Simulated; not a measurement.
**C2H8BFSi: molecular dynamics**

Purpose: to follow the molecule's vibrations and see whether its bonds hold. The start is relaxed first. Runs: 250 steps of 1 fs at constant energy, with velocities drawn for 300 K; 250 steps of 0.5 fs at constant energy, with velocities drawn for 700 K. SMILES of the start: B[Si](C)(C)F.

Method: RKS BHLYP-D4/6-31G.

## (1) The starting structure

Bond lengths: B1–Si2 1.879 Å, Si2–C3 1.842 Å, Si2–C4 1.808 Å, Si2–F5 1.702 Å, B1–H6 1.203 Å, B1–H7 1.215 Å, C3–H8 1.169 Å, C3–H9 1.112 Å, C3–H10 1.113 Å, C4–H11 1.078 Å, C4–H12 1.162 Å, C4–H13 1.183 Å. Angles (14 of 21 angles, heavy atoms first): B1–Si2–C3 108.5°, B1–Si2–C4 111.9°, B1–Si2–F5 109.4°, C3–Si2–C4 108.8°, C3–Si2–F5 110.3°, C4–Si2–F5 107.9°, Si2–B1–H6 124.3°, Si2–B1–H7 121.1°, Si2–C3–H8 109.9°, Si2–C3–H9 112.5°, Si2–C3–H10 112.7°, Si2–C4–H11 114.8°, Si2–C4–H12 109.0°, Si2–C4–H13 111.4°.

Structure file:

```xyz
13

B    -0.6117    1.7709   -0.2351
Si    0.2942    0.1313   -0.3780
C     1.1015   -0.2345    1.2365
C    -0.8284   -1.2253   -0.7886
F     1.4619    0.2363   -1.6115
H    -0.6472    2.4417    0.7629
H    -1.2350    2.2269   -1.1732
H     1.8870    0.5945    1.4864
H     1.6856   -1.1808    1.2157
H     0.3723   -0.3074    2.0747
H    -0.3637   -2.1967   -0.8395
H    -1.6477   -1.3012    0.0326
H    -1.4484   -0.9905   -1.7681
```

## (2) Relaxing the start

input.yaml reads:

```yaml
crystal:
  periodic: [false, false, false]
  atoms:
    - { symbol: B, position_ang: [-0.6117, 1.7709, -0.2351] }
    - { symbol: Si, position_ang: [0.2942, 0.1313, -0.378] }
    - { symbol: C, position_ang: [1.1015, -0.2345, 1.2365] }
    - { symbol: C, position_ang: [-0.8284, -1.2253, -0.7886] }
    - { symbol: F, position_ang: [1.4619, 0.2363, -1.6115] }
    - { symbol: H, position_ang: [-0.6472, 2.4417, 0.7629] }
    - { symbol: H, position_ang: [-1.235, 2.2269, -1.1732] }
    - { symbol: H, position_ang: [1.887, 0.5945, 1.4864] }
    - { symbol: H, position_ang: [1.6856, -1.1808, 1.2157] }
    - { symbol: H, position_ang: [0.3723, -0.3074, 2.0747] }
    - { symbol: H, position_ang: [-0.3637, -2.1967, -0.8395] }
    - { symbol: H, position_ang: [-1.6477, -1.3012, 0.0326] }
    - { symbol: H, position_ang: [-1.4484, -0.9905, -1.7681] }
basis:
  gaussian: { orbitals: "6-31G" }
hamiltonian:
  xc: { name: BHLYP }
  dispersion: d4
relax:
  f_tol: 0.02
  max_steps: 40
scf:
  lower_state_search: "off"
```

Command:

```console
$ dft run input.yaml --threads 1 --pin off --max-ram 2048MiB --backend cpu --events-out ev --progress --plain --runs-dir out
```

Standard output:

```text
Warning: RAYON_NUM_THREADS=1 ignored (pool sized by the plan → 1); use --threads N
The last accepted step is kept in <dir> (removed where the run ends without a failure and the disk answers)
Engine: dft, x86_64-unknown-linux-gnu
Functional definition: BHLYP
  parameter a = 0.5
  exchange = (1 - a)*b88_x + a*exact_x
  correlation = lyp_c
these checks for a lower state are left out or cut short: stability, starts, cluster_reference, orbital_swaps, neighbouring_geometries, increment
919 factors; integrals over basis functions are off by at most 2.1e-4 eV
mean field evaluation 1: about -13465.5096 eV, gradient 4.7e1 eV
mean field evaluation 2: about -13466.5219 eV, gradient 4.3e1 eV
mean field evaluation 4: about -13470.2362 eV, gradient 1.5e0 eV
mean field evaluation 8: about -13470.2355 eV, gradient 2.9e-2 eV
mean field evaluation 16: about -13470.2355 eV, gradient 1.2e-5 eV
mean field -13470.23554542 eV, -495.0220258404 hartree, gradient 3.0e-6 eV, S^2 0.000000; 0 other end points of the search recorded, 0 dependent functions left out
the calculation of the forces begins
reference -13470.23570772 eV, -495.0220318051 hartree; 24, 24 occupied and 41, 41 virtual orbitals, 919 factors
relax step   1: F+E_penalty+E_count = -13470.54836284 eV  Δ(F+E_penalty+E_count) = +0.000e0 eV  max|allowed force component| = 4.295e0 eV/Å  Δτ_max = 0.0000 Å  (15 SCF iters, accepted)
these checks for a lower state are left out or cut short: stability, starts, cluster_reference, orbital_swaps, neighbouring_geometries, increment
919 factors; integrals over basis functions are off by at most 2.1e-4 eV
mean field -13470.88893041 eV, -495.0460372960 hartree, gradient 1.5e-6 eV, S^2 0.000000; 0 other end points of the search recorded, 0 dependent functions left out
the calculation of the forces begins
reference -13470.88909239 eV, -495.0460432488 hartree; 24, 24 occupied and 41, 41 virtual orbitals, 919 factors
relax step   2: F+E_penalty+E_count = -13471.19518905 eV  Δ(F+E_penalty+E_count) = -6.468e-1 eV  max|allowed force component| = 1.681e0 eV/Å  Δτ_max = 0.1373 Å  (19 SCF iters, accepted)
these checks for a lower state are left out or cut short: stability, starts, cluster_reference, orbital_swaps, neighbouring_geometries, increment
919 factors; integrals over basis functions are off by at most 2.1e-4 eV
mean field evaluation 32: about -13470.9642 eV, gradient 1.7e-6 eV
mean field -13470.96421230 eV, -495.0488038544 hartree, gradient 1.7e-6 eV, S^2 0.000000; 0 other end points of the search recorded, 0 dependent functions left out
the calculation of the forces begins
reference -13470.96437441 eV, -495.0488098118 hartree; 24, 24 occupied and 41, 41 virtual orbitals, 919 factors
relax step   3: F+E_penalty+E_count = -13471.26821233 eV  Δ(F+E_penalty+E_count) = -7.302e-2 eV  max|allowed force component| = 4.275e-1 eV/Å  Δτ_max = 0.1108 Å  (20 SCF iters, accepted)
these checks for a lower state are left out or cut short: stability, starts, cluster_reference, orbital_swaps, neighbouring_geometries, increment
919 factors; integrals over basis functions are off by at most 2.2e-4 eV
mean field -13470.92909365 eV, -495.0475132679 hartree, gradient 1.8e-6 eV, S^2 0.000000; 0 other end points of the search recorded, 0 dependent functions left out
the calculation of the forces begins
reference -13470.92925662 eV, -495.0475192570 hartree; 24, 24 occupied and 41, 41 virtual orbitals, 919 factors
relax step   4: F+E_penalty+E_count = -13471.23037068 eV  Δ(F+E_penalty+E_count) = +3.784e-2 eV  max|allowed force component| = 1.008e0 eV/Å  Δτ_max = 0.2000 Å  (20 SCF iters, rejected (line search))
these checks for a lower state are left out or cut short: stability, starts, cluster_reference, orbital_swaps, neighbouring_geometries, increment
919 factors; integrals over basis functions are off by at most 2.2e-4 eV
mean field -13470.98982924 eV, -495.0497452597 hartree, gradient 1.2e-6 eV, S^2 0.000000; 0 other end points of the search recorded, 0 dependent functions left out
the calculation of the forces begins
reference -13470.98999167 eV, -495.0497512288 hartree; 24, 24 occupied and 41, 41 virtual orbitals, 919 factors
relax step   5: F+E_penalty+E_count = -13471.29323609 eV  Δ(F+E_penalty+E_count) = -2.502e-2 eV  max|allowed force component| = 1.640e-1 eV/Å  Δτ_max = 0.0978 Å  (20 SCF iters, accepted)
these checks for a lower state are left out or cut short: stability, starts, cluster_reference, orbital_swaps, neighbouring_geometries, increment
919 factors; integrals over basis functions are off by at most 2.1e-4 eV
mean field -13470.99711300 eV, -495.0500129328 hartree, gradient 2.5e-6 eV, S^2 0.000000; 0 other end points of the search recorded, 0 dependent functions left out
the calculation of the forces begins
reference -13470.99727530 eV, -495.0500188973 hartree; 24, 24 occupied and 41, 41 virtual orbitals, 919 factors
relax step   6: F+E_penalty+E_count = -13471.30065755 eV  Δ(F+E_penalty+E_count) = -7.421e-3 eV  max|allowed force component| = 8.942e-2 eV/Å  Δτ_max = 0.1000 Å  (18 SCF iters, accepted)
these checks for a lower state are left out or cut short: stability, starts, cluster_reference, orbital_swaps, neighbouring_geometries, increment
919 factors; integrals over basis functions are off by at most 2.1e-4 eV
mean field -13471.00343693 eV, -495.0502453331 hartree, gradient 9.8e-7 eV, S^2 0.000000; 0 other end points of the search recorded, 0 dependent functions left out
the calculation of the forces begins
reference -13471.00359887 eV, -495.0502512842 hartree; 24, 24 occupied and 41, 41 virtual orbitals, 919 factors
relax step   7: F+E_penalty+E_count = -13471.30726483 eV  Δ(F+E_penalty+E_count) = -6.607e-3 eV  max|allowed force component| = 1.076e-1 eV/Å  Δτ_max = 0.1324 Å  (18 SCF iters, accepted)
these checks for a lower state are left out or cut short: stability, starts, cluster_reference, orbital_swaps, neighbouring_geometries, increment
919 factors; integrals over basis functions are off by at most 2.2e-4 eV
mean field evaluation 64: about -13471.0062 eV, gradient 3.6e-4 eV
mean field -13471.00617126 eV, -495.0503458179 hartree, gradient 2.1e-6 eV, S^2 0.000000; 0 other end points of the search recorded, 0 dependent functions left out
the calculation of the forces begins
reference -13471.00633305 eV, -495.0503517637 hartree; 24, 24 occupied and 41, 41 virtual orbitals, 919 factors
relax step   8: F+E_penalty+E_count = -13471.31021794 eV  Δ(F+E_penalty+E_count) = -2.953e-3 eV  max|allowed force component| = 4.399e-1 eV/Å  Δτ_max = 0.1994 Å  (18 SCF iters, accepted)
these checks for a lower state are left out or cut short: stability, starts, cluster_reference, orbital_swaps, neighbouring_geometries, increment
919 factors; integrals over basis functions are off by at most 2.1e-4 eV
mean field -13471.02010778 eV, -495.0508579757 hartree, gradient 2.5e-6 eV, S^2 0.000000; 0 other end points of the search recorded, 0 dependent functions left out
the calculation of the forces begins
reference -13471.02026880 eV, -495.0508638929 hartree; 24, 24 occupied and 41, 41 virtual orbitals, 919 factors
relax step   9: F+E_penalty+E_count = -13471.32378978 eV  Δ(F+E_penalty+E_count) = -1.357e-2 eV  max|allowed force component| = 1.139e-1 eV/Å  Δτ_max = 0.2000 Å  (18 SCF iters, accepted)
these checks for a lower state are left out or cut short: stability, starts, cluster_reference, orbital_swaps, neighbouring_geometries, increment
919 factors; integrals over basis functions are off by at most 2.0e-4 eV
mean field -13471.02176171 eV, -495.0509187562 hartree, gradient 2.4e-6 eV, S^2 0.000000; 0 other end points of the search recorded, 0 dependent functions left out
the calculation of the forces begins
reference -13471.02192253 eV, -495.0509246664 hartree; 24, 24 occupied and 41, 41 virtual orbitals, 919 factors
relax step  10: F+E_penalty+E_count = -13471.32568434 eV  Δ(F+E_penalty+E_count) = -1.895e-3 eV  max|allowed force component| = 1.413e-1 eV/Å  Δτ_max = 0.1152 Å  (19 SCF iters, accepted)
these checks for a lower state are left out or cut short: stability, starts, cluster_reference, orbital_swaps, neighbouring_geometries, increment
919 factors; integrals over basis functions are off by at most 2.0e-4 eV
mean field -13471.02395780 eV, -495.0509994611 hartree, gradient 2.5e-6 eV, S^2 0.000000; 0 other end points of the search recorded, 0 dependent functions left out
the calculation of the forces begins
reference -13471.02411864 eV, -495.0510053720 hartree; 24, 24 occupied and 41, 41 virtual orbitals, 919 factors
relax step  11: F+E_penalty+E_count = -13471.32791680 eV  Δ(F+E_penalty+E_count) = -2.232e-3 eV  max|allowed force component| = 6.162e-2 eV/Å  Δτ_max = 0.0214 Å  (18 SCF iters, accepted)
these checks for a lower state are left out or cut short: stability, starts, cluster_reference, orbital_swaps, neighbouring_geometries, increment
919 factors; integrals over basis functions are off by at most 2.0e-4 eV
mean field -13471.02472107 eV, -495.0510275106 hartree, gradient 2.2e-6 eV, S^2 0.000000; 0 other end points of the search recorded, 0 dependent functions left out
the calculation of the forces begins
reference -13471.02488196 eV, -495.0510334233 hartree; 24, 24 occupied and 41, 41 virtual orbitals, 919 factors
relax step  12: F+E_penalty+E_count = -13471.32865982 eV  Δ(F+E_penalty+E_count) = -7.430e-4 eV  max|allowed force component| = 1.674e-2 eV/Å  Δτ_max = 0.0519 Å  (17 SCF iters, accepted)
these checks for a lower state are left out or cut short: stability, starts, cluster_reference, orbital_swaps, neighbouring_geometries, increment
919 factors; integrals over basis functions are off by at most 2.0e-4 eV
mean field evaluation 96: about -13470.9978 eV, gradient 1.7e0 eV
mean field -13471.02458672 eV, -495.0510225736 hartree, gradient 1.9e-6 eV, S^2 0.000000; 0 other end points of the search recorded, 0 dependent functions left out
the calculation of the forces begins
reference -13471.02474774 eV, -495.0510284911 hartree; 24, 24 occupied and 41, 41 virtual orbitals, 919 factors
relax step  13: F+E_penalty+E_count = -13471.32851618 eV  Δ(F+E_penalty+E_count) = +1.436e-4 eV  max|allowed force component| = 9.026e-2 eV/Å  Δτ_max = 0.1112 Å  (18 SCF iters, rejected (line search))
these checks for a lower state are left out or cut short: stability, starts, cluster_reference, orbital_swaps, neighbouring_geometries, increment
919 factors; integrals over basis functions are off by at most 2.0e-4 eV
mean field -13471.02479825 eV, -495.0510303471 hartree, gradient 2.8e-6 eV, S^2 0.000000; 0 other end points of the search recorded, 0 dependent functions left out
the calculation of the forces begins
reference -13471.02495927 eV, -495.0510362644 hartree; 24, 24 occupied and 41, 41 virtual orbitals, 919 factors
relax step  14: F+E_penalty+E_count = -13471.32873644 eV  Δ(F+E_penalty+E_count) = -7.662e-5 eV  max|allowed force component| = 6.877e-2 eV/Å  Δτ_max = 0.0542 Å  (17 SCF iters, accepted)
these checks for a lower state are left out or cut short: stability, starts, cluster_reference, orbital_swaps, neighbouring_geometries, increment
919 factors; integrals over basis functions are off by at most 2.0e-4 eV
mean field -13471.02517118 eV, -495.0510440519 hartree, gradient 8.7e-7 eV, S^2 0.000000; 0 other end points of the search recorded, 0 dependent functions left out
the calculation of the forces begins
reference -13471.02533220 eV, -495.0510499693 hartree; 24, 24 occupied and 41, 41 virtual orbitals, 919 factors
relax step  15: F+E_penalty+E_count = -13471.32909195 eV  Δ(F+E_penalty+E_count) = -3.555e-4 eV  max|allowed force component| = 3.012e-2 eV/Å  Δτ_max = 0.0466 Å  (19 SCF iters, accepted)
these checks for a lower state are left out or cut short: stability, starts, cluster_reference, orbital_swaps, neighbouring_geometries, increment
919 factors; integrals over basis functions are off by at most 2.0e-4 eV
mean field -13471.02522211 eV, -495.0510459237 hartree, gradient 2.3e-6 eV, S^2 0.000000; 0 other end points of the search recorded, 0 dependent functions left out
the calculation of the forces begins
reference -13471.02538313 eV, -495.0510518409 hartree; 24, 24 occupied and 41, 41 virtual orbitals, 919 factors
relax step  16: F+E_penalty+E_count = -13471.32915023 eV  Δ(F+E_penalty+E_count) = -5.828e-5 eV  max|allowed force component| = 1.266e-2 eV/Å  Δτ_max = 0.0063 Å  (14 SCF iters, accepted)
Total energy: -13471.32931125 eV, -495.0622209934 hartree
Atom 0 at    -0.683230     1.916995    -0.281654 Å, force     0.005563     0.004166    -0.000676 eV/Å
Atom 1 at     0.249425     0.133309    -0.350840 Å, force    -0.007912     0.012658     0.000536 eV/Å
Atom 2 at     1.240951    -0.220872     1.224004 Å, force     0.005511    -0.001961     0.002892 eV/Å
Atom 3 at    -0.953183    -1.284024    -0.717738 Å, force     0.000215    -0.004184    -0.005372 eV/Å
Atom 4 at     1.378364     0.138134    -1.629005 Å, force     0.001043    -0.000717    -0.000448 eV/Å
Atom 5 at    -1.495575     2.112226     0.562166 Å, force     0.004091    -0.000524    -0.008784 eV/Å
Atom 6 at    -0.459779     2.789390    -1.051572 Å, force    -0.004580    -0.011149     0.010740 eV/Å
Atom 7 at     1.983424     0.549515     1.409931 Å, force    -0.002258     0.000160    -0.001851 eV/Å
Atom 8 at     1.760639    -1.170922     1.132925 Å, force    -0.001810     0.000240    -0.000418 eV/Å
Atom 9 at     0.579357    -0.273434     2.085342 Å, force    -0.001160     0.000335    -0.001454 eV/Å
Atom 10 at    -0.411870    -2.223739    -0.787417 Å, force    -0.001039    -0.001149     0.000817 eV/Å
Atom 11 at    -1.691735    -1.372039     0.075395 Å, force     0.001460     0.001941     0.001522 eV/Å
Atom 12 at    -1.476389    -1.129340    -1.656736 Å, force     0.000876     0.000185     0.002495 eV/Å
Dipole moment:    -0.383392    -0.046096     0.458490 e Å
Checks for a lower state left out: stability, starts, cluster_reference, orbital_swaps, neighbouring_geometries, increment
```

It took 29 s on 1 thread of Intel Xeon 6975P-C (Granite Rapids), shared host; peak memory 0.17 GiB.

The steps of the relaxation:

| step | energy from step 1 (eV) | largest force component (eV/Å) |
| --- | --- | --- |
| 1 | 0.0000 | 4.2953 |
| 2 | -0.6468 | 1.6806 |
| 3 | -0.7198 | 0.4275 |
| 4x | -0.6820 | 1.0080 |
| 5 | -0.7449 | 0.1640 |
| 6 | -0.7523 | 0.0894 |
| 7 | -0.7589 | 0.1076 |
| 8 | -0.7619 | 0.4399 |
| 9 | -0.7754 | 0.1139 |
| 10 | -0.7773 | 0.1413 |
| 11 | -0.7796 | 0.0616 |
| 12 | -0.7803 | 0.0167 |
| 13x | -0.7802 | 0.0903 |
| 14 | -0.7804 | 0.0688 |
| 15 | -0.7807 | 0.0301 |
| 16 | -0.7808 | 0.0127 |

Step 1 is the start. 2 steps were tried and not accepted (4, 13; marked x where the table lists them).

After: Bond lengths: B1–Si2 2.014 Å, Si2–C3 1.894 Å, Si2–C4 1.895 Å, Si2–F5 1.705 Å, B1–H6 1.187 Å, B1–H7 1.185 Å, C3–H8 1.086 Å, C3–H9 1.087 Å, C3–H10 1.087 Å, C4–H11 1.087 Å, C4–H12 1.087 Å, C4–H13 1.086 Å. Angles (14 of 21 angles, heavy atoms first): B1–Si2–C3 112.3°, B1–Si2–C4 112.0°, B1–Si2–F5 109.3°, C3–Si2–C4 110.7°, C3–Si2–F5 106.1°, C4–Si2–F5 106.1°, Si2–B1–H6 119.1°, Si2–B1–H7 122.9°, Si2–C3–H8 111.6°, Si2–C3–H9 110.1°, Si2–C3–H10 110.4°, Si2–C4–H11 110.1°, Si2–C4–H12 110.5°, Si2–C4–H13 111.5°.

## (3) Run 1

250 steps of 1 fs at constant energy, with velocities drawn for 300 K, from the relaxed start.

input.yaml reads:

```yaml
crystal:
  periodic: [false, false, false]
  atoms:
    - { symbol: B, position_ang: [-0.68323, 1.916995, -0.281654] }
    - { symbol: Si, position_ang: [0.249425, 0.133309, -0.35084] }
    - { symbol: C, position_ang: [1.240951, -0.220872, 1.224004] }
    - { symbol: C, position_ang: [-0.953183, -1.284024, -0.717738] }
    - { symbol: F, position_ang: [1.378364, 0.138134, -1.629005] }
    - { symbol: H, position_ang: [-1.495575, 2.112226, 0.562166] }
    - { symbol: H, position_ang: [-0.459779, 2.78939, -1.051572] }
    - { symbol: H, position_ang: [1.983424, 0.549515, 1.409931] }
    - { symbol: H, position_ang: [1.760639, -1.170922, 1.132925] }
    - { symbol: H, position_ang: [0.579357, -0.273434, 2.085342] }
    - { symbol: H, position_ang: [-0.41187, -2.223739, -0.787417] }
    - { symbol: H, position_ang: [-1.691735, -1.372039, 0.075395] }
    - { symbol: H, position_ang: [-1.476389, -1.12934, -1.656736] }
basis:
  gaussian: { orbitals: "6-31G" }
hamiltonian:
  xc: { name: BHLYP }
  dispersion: d4
md:
  timestep: 1.0
  n_steps: 250
  ensemble: nve
  temperature: 300.0
  initial_velocities: maxwell_boltzmann
  seed: 539136
scf:
  lower_state_search: "off"
```

Command:

```console
$ dft run input.yaml --threads 1 --pin off --max-ram 2048MiB --backend cpu --events-out ev --progress --plain --runs-dir out
```

Standard output, cut to the lines that bear on the results:

```text
Warning: RAYON_NUM_THREADS=1 ignored (pool sized by the plan → 1); use --threads N
[...]
[... 1 set-up line as earlier in the session ...]
[...]
919 factors; integrals over basis functions are off by at most 2.0e-4 eV
[...]
mean field -13471.02521011 eV, -495.0510454825 hartree, gradient 4.2e-6 eV, S^2 0.000000; 0 other end points of the search recorded, 0 dependent functions left out
[...]
reference -13471.02537592 eV, -495.0510515760 hartree; 24, 24 occupied and 41, 41 virtual orbitals, 919 factors
[...]
md step    51: t =    51.00 fs  T =   149.2 K  F+E_penalty+E_count = -13471.11007756 eV  E_kin = 0.212163 eV  conserved = -13470.89791503 eV  (19 SCF iters, 3 dispersion substeps)
[...]
md step    68: t =    68.00 fs  T =   185.3 K  F+E_penalty+E_count = -13471.16112920 eV  E_kin = 0.263506 eV  conserved = -13470.89762295 eV  (19 SCF iters, 3 dispersion substeps)
md step    69: t =    69.00 fs  T =   181.6 K  F+E_penalty+E_count = -13471.15491605 eV  E_kin = 0.258212 eV  conserved = -13470.89670421 eV  (19 SCF iters, 3 dispersion substeps)
```

## (4) More of the same log: dynamics from the start

The log, continued, cut to the lines that bear on the results:

```text
md step    70: t =    70.00 fs  T =   178.2 K  F+E_penalty+E_count = -13471.14953012 eV  E_kin = 0.253361 eV  conserved = -13470.89616927 eV  (19 SCF iters, 3 dispersion substeps)
[...]
md step    93: t =    93.00 fs  T =   154.6 K  F+E_penalty+E_count = -13471.11573326 eV  E_kin = 0.219778 eV  conserved = -13470.89595536 eV  (18 SCF iters, 3 dispersion substeps)
[...]
md step   139: t =   139.00 fs  T =   173.8 K  F+E_penalty+E_count = -13471.14163736 eV  E_kin = 0.247125 eV  conserved = -13470.89451285 eV  (19 SCF iters, 3 dispersion substeps)
[...]
md step   160: t =   160.00 fs  T =   109.8 K  F+E_penalty+E_count = -13471.04925595 eV  E_kin = 0.156178 eV  conserved = -13470.89307779 eV  (19 SCF iters, 3 dispersion substeps)
md step   161: t =   161.00 fs  T =   112.3 K  F+E_penalty+E_count = -13471.05329462 eV  E_kin = 0.159622 eV  conserved = -13470.89367256 eV  (19 SCF iters, 3 dispersion substeps)
```

## (5) The output, continued: dynamics from the start

The log, continued, cut to the lines that bear on the results:

```text
md step   162: t =   162.00 fs  T =   142.5 K  F+E_penalty+E_count = -13471.10029018 eV  E_kin = 0.202561 eV  conserved = -13470.89772945 eV  (19 SCF iters, 3 dispersion substeps)
[...]
md step   180: t =   180.00 fs  T =   105.4 K  F+E_penalty+E_count = -13471.04447185 eV  E_kin = 0.149868 eV  conserved = -13470.89460356 eV  (18 SCF iters, 3 dispersion substeps)
[...]
Atom 10 at    -0.419832    -2.304751    -0.704307 Å, force     0.486557    -0.360633     0.171896 eV/Å
Atom 11 at    -1.558421    -1.391417     0.234515 Å, force    -0.634288    -0.088393     0.867660 eV/Å
Atom 12 at    -1.599277    -1.374534    -1.488142 Å, force    -0.538601     0.413127    -0.766883 eV/Å
Dipole moment:    -0.442667    -0.084926     0.433008 e Å
Checks for a lower state left out: stability, starts, cluster_reference, orbital_swaps, neighbouring_geometries, increment
```

Wall time 6.5 min (1 thread of Intel Xeon 6975P-C (Granite Rapids), shared host); peak memory 0.15 GiB.

(Part 1 of 2 ends here.)
